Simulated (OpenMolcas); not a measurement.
**Pd²⁺ among point charges: CASSCF levels and susceptibility**

Aim: the splitting of the states of Pd²⁺ in the field of 6 point charges, its lowest levels with spin-orbit coupling and its magnetic susceptibility.

Method: state-averaged CASSCF, spin-orbit coupling by RASSI with atomic mean-field integrals. Code: OpenMolcas 26.06.

1 further run of the same task is left out (it didn't finish).

## Step 1: The system

```
Species                           : Pd²⁺ (palladium, Z = 46, 44 electrons)
Basis                             : ANO-RCC-VDZP [6s5p3d1f], 43 functions
Scalar Hamiltonian                : DKH2, point nucleus
Inactive shells                   : 1s 2s 2p 3s 3p 3d 4s 4p
Active space                      : 8 electrons in 5 orbitals (4d)
Some configurations of this space : 4d⁸
Orbitals                          : optimised for each spin and parity, averaged over all roots
```

The outer shells:

4d8
```
4d [↑↓][↑↓][↑↓][↑ ][↑ ]
```

The ion sits among 6 point charges of -1.7 e arranged as a tetragonal octahedron (D4h), 1.84 Å from the ion, with the axial distance 1.730 Å. The active orbitals were held to one l.

The work runs as a chain of OpenMolcas steps in one folder; each step below is one input file. Labels, J, g values, rates, χT and fits are worked out afterwards by a script from the matrices that RASSI stores. The input lists half of the charges; inversion (Group=XYZ) makes the rest.

## Step 2: GATEWAY and SEWARD: basis and integrals

Input file a.inp:

```
&GATEWAY
Coord
1

Pd 0.0 0.0 0.0
Basis=ANO-RCC-VDZP
Group=XYZ
NoMove
AngMom=0.0 0.0 0.0
AMFI
XField
3 Angstrom 0
1.840000 0.000000 0.000000 -1.700000
0.000000 1.840000 0.000000 -1.700000
0.000000 0.000000 1.729600 -1.700000
&SEWARD
```

The run is started by

```console
$ OMP_NUM_THREADS=1 MOLCAS_MEM=1689 MOLCAS_PROJECT=a pymolcas a.inp > a.log
```

Log:

```text
Basis set label: PD.ANO-RCC...6S5P3D1F.

      Electronic valence basis set:
      ------------------
      Associated Effective Charge  46.000000 au
      Associated Actual Charge     46.000000 au
      Nuclear Model: Point charge

      Shell  nPrim  nBasis  Cartesian Spherical Contaminant
         s      21       6        X
         p      18       5        X
         d      13       3                 X
         f       6       1                 X
                  Relativistic Douglas-Kroll-Hess integrals:
                    - DKH order of Hamiltonian: 2
                    - DKH order of Properties : 0
                  Atomic mean-field integrals
```

## Step 3: CASSCF: triplets of even parity, 10 roots

Input file a.inp:

```
&RASSCF
FileOrb=start.orb
Symmetry=1
Spin=3
nActEl=8 0 0
Inactive=9 9
Ras2=5 0
CIRoot=10 10 1
SDav=10
CIMx=300
Iter=120 100
PrWF=0.3
OrbListing=Nothing
MaxOrb=0
SupSym
1
15 4 5 6 7 8 10 11 12 13 14 17 18 19 20 21
0
>>> COPY $Project.JobIph JOB001
```

start.orb holds the contracted functions of the basis, ordered by shell, or the orbitals of the step before.

Log, shortened:

```text
[...]
      Number of active orbitals                  5
[...]
      Spin quantum number                      1.0
[...]
      Active orbitals                            5   0
[...]
      Number of CSFs                            10
      Number of root(s) required                10
[...]
      Convergence after 10 iterations
[...]
      Natural orbitals and occupation numbers for root  1
      sym 1:   2.000000   2.000000   1.000000   2.000000   1.000000
      Natural orbitals and occupation numbers for root  2
      sym 1:   1.000000   2.000000   1.000000   2.000000   2.000000
      Natural orbitals and occupation numbers for root  3
      sym 1:   2.000000   1.748558   1.251442   1.251442   1.748558
::    RASSCF root number  1 Total energy:  -5047.13946430
::    RASSCF root number  2 Total energy:  -5047.08304223
::    RASSCF root number  3 Total energy:  -5047.07948910
[...]
::    RASSCF root number  7 Total energy:  -5047.03525402
::    RASSCF root number  8 Total energy:  -5046.98795689
::    RASSCF root number  9 Total energy:  -5046.98795689
::    RASSCF root number 10 Total energy:  -5046.98615557
```

## Step 4: Reference wave functions, singlets of even parity, 15 roots

Input file a.inp:

```
&RASSCF
FileOrb=start.orb
Symmetry=1
Spin=1
nActEl=8 0 0
Inactive=9 9
Ras2=5 0
CIRoot=15 15 1
SDav=15
CIMx=300
Iter=120 100
PrWF=0.3
OrbListing=Nothing
MaxOrb=0
SupSym
1
15 4 5 6 7 8 10 11 12 13 14 17 18 19 20 21
0
>>> COPY $Project.JobIph JOB002
```

Log, shortened:

```text
[...]
      Number of active orbitals                  5
[...]
      Spin quantum number                      0.0
[...]
      Active orbitals                            5   0
[...]
      Number of CSFs                            15
      Number of root(s) required                15
[...]
      Convergence after  7 iterations
[...]
      Natural orbitals and occupation numbers for root  1
      sym 1:   1.967129   1.999656   1.619126   1.999656   0.414432
      Natural orbitals and occupation numbers for root  2
      sym 1:   2.000000   1.984104   1.015896   1.984104   1.015896
      Natural orbitals and occupation numbers for root  3
      sym 1:   1.952595   1.047405   2.000000   1.952595   1.047405
::    RASSCF root number  1 Total energy:  -5047.07678854
::    RASSCF root number  2 Total energy:  -5047.06986181
::    RASSCF root number  3 Total energy:  -5047.01933494
[...]
::    RASSCF root number 12 Total energy:  -5046.94230117
::    RASSCF root number 13 Total energy:  -5046.94230117
::    RASSCF root number 14 Total energy:  -5046.94039633
::    RASSCF root number 15 Total energy:  -5046.84076815
```

## Step 5: RASSI: spin-orbit coupling between the states

Input file a.inp:

```
&RASSI
NrOfJobIphs=2 10 15
1 2 3 4 5 6 7 8 9 10
1 2 3 4 5 6 7 8 9 10 11 12 13 14 15
IphNames
JOB001
JOB002
EJob
SpinOrbit
DIPRint=1.0
SOCoupling=1000.0
Subsets=2
Property=9
'ANGMOM' 1 'ANGMOM' 2 'ANGMOM' 3 'MLTPL  1' 1 'MLTPL  1' 2 'MLTPL  1' 3
'AMFI' 1 'AMFI' 2 'AMFI' 3
SOProperty=3
'ANGMOM' 1 'ANGMOM' 2 'ANGMOM' 3
```

Log:

```text
SPIN-FREE ENERGIES:
  (Shifted by EMIN (a.u.) =      -5047.1394643040)

 SF State       Relative EMIN(au)   Rel lowest level(eV)    D:o, cm**(-1)      L_eff

     1             0.0000000000        0.0000000000              0.0000         3.0
     2             0.0564220748        1.5353228714          12383.2141         3.0
     3             0.0599752042        1.6320084473          13163.0358         2.9
     4             0.0599752042        1.6320084473          13163.0358         2.9
    11             0.0626757646        1.7054944391          13755.7403         2.9
    12             0.0696024962        1.8939804068          15275.9822         2.7
     5             0.0922340821        2.5098172320          20243.0412         2.5
     6             0.0922340821        2.5098172320          20243.0412         2.5
     7             0.1042102870        2.8357063697          22871.5143         2.8
    13             0.1201293621        3.2688864703          26365.3475         2.6
    14             0.1205482756        3.2802856879          26457.2883         3.1
    15             0.1205482756        3.2802856879          26457.2883         3.1
    16             0.1246612597        3.3922056876          27359.9840         3.7
    17             0.1411539791        3.8409954443          30979.7175         3.6
    18             0.1411539791        3.8409954443          30979.7175         3.6
     9             0.1515074138        4.1227267562          33252.0338         1.9
     8             0.1515074138        4.1227267562          33252.0338         1.9
    10             0.1533087295        4.1717430528          33647.3769         1.3
    19             0.1621418811        4.4121053535          35586.0296         4.0
    20             0.1854678625        5.0468376431          40705.4908         3.5
    21             0.1867859508        5.0827046513          40994.7777         3.6
    22             0.1971631295        5.3650820699          43272.3052         3.6
    23             0.1971631295        5.3650820699          43272.3052         3.6
    24             0.1990679753        5.4169155659          43690.3705         3.5
    25             0.2986961546        8.1279364328          65556.2284         1.0
     Dipole printing threshold changed to   1.00000000E+00
Eigenvalues of complex Hamiltonian:
   -----------------------------------
  (Shifted by EMIN (a.u.) =      -5047.1394643040)

 SO State       Relative EMIN(au)   Rel lowest level(eV)    D:o, cm**(-1)     J-value

     1            -0.0019775535        0.0000000000              0.0000         2.7
     2            -0.0019775535        0.0000000000              0.0000         2.7
     3            -0.0019538416        0.0006452327              5.2042         2.9
     4             0.0498993318        1.4116419616          11385.6603         3.1
     5             0.0507492252        1.4347687411          11572.1903         2.8
     6             0.0536855061        1.5146690131          12216.6295         3.1
     7             0.0536855061        1.5146690131          12216.6295         3.1
     8             0.0589750262        1.6586041875          13377.5449         2.5
     9             0.0598102178        1.6813309100          13560.8483         2.5
    10             0.0611387536        1.7174822098          13852.4282         2.3
    11             0.0613487797        1.7231973108          13898.5236         2.5
    12             0.0613487797        1.7231973108          13898.5236         2.5
    13             0.0675200525        1.8911261992          15252.9615         2.8
    14             0.0678029328        1.8988237638          15315.0465         2.1
    15             0.0861635451        2.3984414766          19344.7351         2.2
    16             0.0872639856        2.4283859879          19586.2539         1.8
    17             0.0923160724        2.5658602737          20695.0588         1.7
    18             0.0923160724        2.5658602737          20695.0588         1.7
    19             0.0975513652        2.7083198483          21844.0727         1.4
    20             0.1014967164        2.8156783246          22709.9772         1.4
    21             0.1044044614        2.8948020975          23348.1535         2.8
    22             0.1044044614        2.8948020975          23348.1535         2.8
    23             0.1050118843        2.9113309146          23481.4674         2.7
    24             0.1174716686        3.2503789182          26216.0740         1.8
    25             0.1193907807        3.3026006197          26637.2704         2.6
    26             0.1193907807        3.3026006197          26637.2704         2.6
    27             0.1267861284        3.5038382829          28260.3616         2.6
    28             0.1386490591        3.8266450701          30863.9739         3.3
    29             0.1386490591        3.8266450701          30863.9739         3.3
    30             0.1513480305        4.1722016863          33651.0760         1.9
    31             0.1515827001        4.1785873711          33702.5800         1.5
    32             0.1521840533        4.1949510255          33834.5618         1.5
    33             0.1540316345        4.2452262706          34240.0590         1.7
    34             0.1548834106        4.2684042814          34427.0023         1.3
    35             0.1548834106        4.2684042814          34427.0023         1.3
    36             0.1549122627        4.2691893871          34433.3346         1.1
    37             0.1556458273        4.2891506962          34594.3334         2.1
    38             0.1556458273        4.2891506962          34594.3334         2.1
    39             0.1633386184        4.4984822047          36282.7059         1.6
    40             0.1865504051        5.1301070990          41377.1042         2.9
    41             0.1878178662        5.1645964728          41655.2798         3.0
Weights of the five most important spin-orbit-free states for each spin-orbit state.

 SO State  Total energy (au)           Spin-free states, spin, and weights
 -------------------------------------------------------------------------------------------------------
    1        -0.001978       1 1.0  0.9724    2 1.0  0.0133    3 1.0  0.0072    4 1.0  0.0036   14 0.0  0.0017
    2        -0.001978       1 1.0  0.9724    2 1.0  0.0133    4 1.0  0.0072    3 1.0  0.0036   15 0.0  0.0017
    3        -0.001954       1 1.0  0.9730    3 1.0  0.0118    4 1.0  0.0118   13 0.0  0.0026    5 1.0  0.0002
    4         0.049899       2 1.0  0.6432    3 1.0  0.1244    4 1.0  0.1244   12 0.0  0.0936    6 1.0  0.0043
    5         0.050749      11 0.0  0.4076    4 1.0  0.2899    3 1.0  0.2899    7 1.0  0.0077   10 1.0  0.0036
    6         0.053686       2 1.0  0.6850    4 1.0  0.2134    3 1.0  0.0737    6 1.0  0.0088    7 1.0  0.0073
    7         0.053686       2 1.0  0.6850    3 1.0  0.2134    4 1.0  0.0737    5 1.0  0.0088    7 1.0  0.0073
    8         0.058975       3 1.0  0.4761    4 1.0  0.4761    1 1.0  0.0214    5 1.0  0.0076    6 1.0  0.0076
    9         0.059810       4 1.0  0.4824    3 1.0  0.4824    6 1.0  0.0160    5 1.0  0.0160   19 0.0  0.0014
   10         0.061139       4 1.0  0.3568    3 1.0  0.3568    2 1.0  0.1799   12 0.0  0.0900    5 1.0  0.0076
   11         0.061349       4 1.0  0.6722    2 1.0  0.2768    1 1.0  0.0222    7 1.0  0.0162    5 1.0  0.0035
   12         0.061349       3 1.0  0.6722    2 1.0  0.2768    1 1.0  0.0222    7 1.0  0.0162    6 1.0  0.0035
```

These steps: 6.2 s of run time, 1 thread, shared host.

States without spin-orbit coupling:

```csv
state,degeneracy,E (cm-1),free-ion L (%)
3B1,1,0,F (100)
3B2,1,12383,F (100)
3E,2,13163,F (96)
1A1,1,13756,D (60)
1B1,1,15276,D (69)
3E,2,20243,F (69)
3A2,1,22872,F (91)
1B2,1,26365,D (78)
1E,2,26457,D (53)
1A1,1,27360,G (83)
1E,2,30980,G (77)
3E,2,33252,P (64)
3A2,1,33647,P (91)
1A2,1,35586,G (100)
1B1,1,40705,G (69)
1B2,1,40995,G (78)
1E,2,43272,G (77)
1A1,1,43690,G (69)
1A1,1,65556,S (90)
```

With spin-orbit coupling:

| E (cm-1) | Degeneracy | Label | 2S+1 | g |
| --- | --- | --- | --- | --- |
| 0.0 | 2 | E | 3 | 0.00 0.00 4.87 |
| 5.2 | 1 | B2 | 3 |  |
| 11386 | 1 | B1 | 3 |  |
| 11572 | 1 | A1 | 3 |  |
| 12217 | 2 | E | 3 | 0.00 0.00 1.97 |
| 13378 | 1 | B2 | 3 |  |
| 13561 | 1 | A2 | 3 |  |
| 13852 | 1 | B1 | 3 |  |
| 13899 | 2 | E | 3 | 0.00 0.00 0.51 |
| 15253 | 1 | A1 | 1 |  |
| 15315 | 1 | B1 | 1 |  |
| 19345 | 1 | A1 | 3 |  |
| 19586 | 1 | A2 | 3 |  |
| 20695 | 2 | E | 3 | 0.00 0.00 2.87 |
| 21844 | 1 | B2 | 3 |  |
| 22710 | 1 | B1 | 3 |  |
| 23348 | 2 | E | 3 | 0.00 0.00 3.81 |
| 23481 | 1 | A1 | 3 |  |
| 26216 | 1 | B2 | 1 |  |
| 26637 | 2 | E | 1 | 0.00 0.00 1.54 |
| 28260 | 1 | A1 | 1 |  |
| 30864 | 2 | E | 1 | 0.00 0.00 0.54 |
| 33651 | 1 | A1 | 3 |  |
| 33703 | 1 | B1 | 3 |  |

Principal g values are given for doublets only; a zero marks a field direction without first-order Zeeman splitting.

Powder χT (cm³ K/mol): 1.11 at 2 K, 1.34 at 5 K, 1.43 at 10 K, 1.45 at 20 K, 1.47 at 50 K, 1.48 at 100 K, 1.48 at 150 K, 1.49 at 200 K, 1.50 at 250 K, 1.51 at 300 K.

Orbitals of the lowest block (energies include the constant potential of the surroundings):

```csv
shell,space,energy (hartree),mean occupation,⟨r²⟩ (bohr²)
1s,inactive,-897.0430,2.000,0.00133
2s,inactive,-132.3670,2.000,0.0224
2p,inactive,-118.3004,6.000,0.0177
3s,inactive,-23.5620,2.000,0.163
3p,inactive,-18.8052,6.000,0.165
3d,inactive,-11.2297,10.000,0.152
4s,inactive,-1.8619,2.000,1.03
4p,inactive,-0.4025,6.000,1.23
4d,RAS2,,8.000,2.45
```

## Step 6: Outcome

| quantity | value |
| --- | --- |
| method | CASSCF |
| spin-free ground state | 3B1, 1-fold in its orbital part |
| first state of the same spin within the active space | 3B2 at 12400 cm⁻¹ |
| lowest level | 2-fold E, g = 0.00, 0.00, 4.87 |
| next level | 5.2 cm⁻¹ |
| χT at 300 K | 1.51 cm³ K/mol |
| effective moment at 300 K | 3.47 μB |

**Reading.** The spin-free ground state (3B1) comes to 100 % from free-ion F terms and keeps the highest spin of the shell. χT at 300 K is 1.51, against 1.00 cm³ K/mol for the spin alone, so orbital moment adds to it. The field of point charges can differ much from that of real complexes. This is an electrostatic model: the charges have no orbitals.

Run time: the OpenMolcas run behind this took 6.2 s of wall time on one thread (processor not recorded).
